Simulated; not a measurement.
# TiMoS3: a trial structure relaxed

Aim: relax a trial structure of TiMoS3 and see where it ends.

Computed with an electronic-structure code (DFT PBE, scalar-relativistic, plane waves, PAW, unless a step's input says otherwise).

**1. The system as given**

The structure is tetragonal, space group P4/mmm (No. 123). The conventional cell has a = 3.554 Å, b = 3.554 Å, c = 7.837 Å, α = 90.00°, β = 90.00°, γ = 90.00°. Ti (site symmetry 4/mmm) is surrounded by 2 S at 1.78 Å. Mo (site symmetry 4/mmm) has 4 S at 2.51 Å as nearest neighbours. S (site symmetry 4/mmm) has 2 S at 2.14 Å and 4 Mo at 2.51 Å as nearest neighbours. Around S (site symmetry 4mm) lie 1 Ti at 1.78 Å.

Coordinates:

```
CELL_PARAMETERS angstrom
3.55367 0.00000 0.00000
0.00000 3.55367 0.00000
0.00000 0.00000 7.83653
ATOMIC_POSITIONS crystal
Ti 0.50000 0.50000 0.50000
Mo 0.00000 0.00000 0.00000
S 0.50000 0.50000 0.00000
S 0.50000 0.50000 0.72747
S 0.50000 0.50000 0.27253
```

The cell is invented: random cell by space group and Wyckoff sites (P4/mmm, No. 123). Lengths come from tabulated atomic sizes and are only a guess.

**2. A first look at the guess**

Contents of input.yaml:

```yaml
crystal:
  lattice:
    - [3.55366929, 0.0, 0.0]
    - [0.0, 3.55366929, 0.0]
    - [0.0, 0.0, 7.83653225]
  atoms:
    - { symbol: Ti, position: [0.5, 0.5, 0.5], spin: 1.0 }
    - { symbol: Mo, position: [0.0, 0.0, 0.0], spin: 1.0 }
    - { symbol: S, position: [0.5, 0.5, 0.0] }
    - { symbol: S, position: [0.5, 0.5, 0.72747438] }
    - { symbol: S, position: [0.5, 0.5, 0.27252562] }
basis:
  ecutwfc: 420
kpoints:
  mp_grid: { grid: [6, 6, 2] }
hamiltonian:
  xc: pbe
scf:
  occupations: { method: gaussian, width: 0.1 }
  lower_state_search: "off"
output:
  forces: true
  stress: true
  eigenvalues: true
  populations: true
magnetization:
  spin_polarized: true
```

Launch:

```console
$ dft run input.yaml --threads 1 --pin off --max-ram 2560MiB --backend cpu --events-out ev --progress --plain --runs-dir out
```

What it wrote, cut to the lines that bear on the results:

```text
Warning: RAYON_NUM_THREADS=1 ignored (pool sized by the plan → 1); use --threads N
[...]
Pseudopotentials: kind: paw
Pseudopotential: Ti, paw, valence charge 12, recommended cutoff 420 eV (normal), Ti.paw
Pseudopotential: Mo, paw, valence charge 14, recommended cutoff 420 eV (normal), Mo.paw
Pseudopotential: S, paw, valence charge 6, recommended cutoff 420 eV (normal), S.paw
Functional definition: PBE
[...]
Crystal: 5 atoms, lattice volume = 98.964 Å³
Basis set: ecut = 420 eV, 1943 PW (Γ), exchange–correlation on 48×48×108 points (8 copies of the dense FFT grid, shifted against one another)
Bands: 28, of which v1, the nominal top of the filled ones, is band 22 counted from 1 (21 counted from 0)
Symmetry: 16 space group operations
[...]
  atom   2  Mo     0.00000000    -0.00000000     0.00000000
  atom   3  S      0.00000000     0.00000000     0.00000000
  atom   4  S      0.00000000     0.00000000    11.81558340
  atom   5  S      0.00000000     0.00000000   -11.81558340
[...]
--- Stress (GPa, compression-positive) ---
       -1.934034       0.000000       0.000000
        0.000000      -1.934034       0.000000
        0.000000       0.000000      96.999071
  P = ⅓ Tr σ = 31.0437 GPa (310.437 kbar)
--- Band table (eV; the first three rows and the last of 40) ---
[... band rows left out ...]
[...]
--- Löwdin populations: 5 sites ---
  site symbol       q [e]    m [muB]
     0     Ti     11.8840     0.0550
     1     Mo     13.7149     2.9721
     2      S      5.8194    -0.0069
     3      S      6.0572    -0.0038
     4      S      6.0572    -0.0038
  spilling = 0.010624 (of n_electrons = 44.000000)
```

Wall time 8 s (1 thread of Intel Xeon 6975P-C (Granite Rapids), shared host); peak memory 0.48 GiB.

Site by site:

```
atom  moment in the atom's sphere (μB)  Löwdin electrons
 Ti1                              0.02             11.88
 Mo2                              2.07             13.71
  S3                             -0.01              5.82
  S4                              0.00              6.06
  S5                              0.00              6.06
```

The Löwdin counts miss 0.47 of the 44 electrons, which the atomic orbitals do not span, so they are no charges.

From the probe: pressure 31.0 GPa, largest force 11.82 eV/Å, gap on this mesh none (metal). A guess like this is first relaxed loosely on the coarse mesh.

(Part 1 of 3 ends here.)
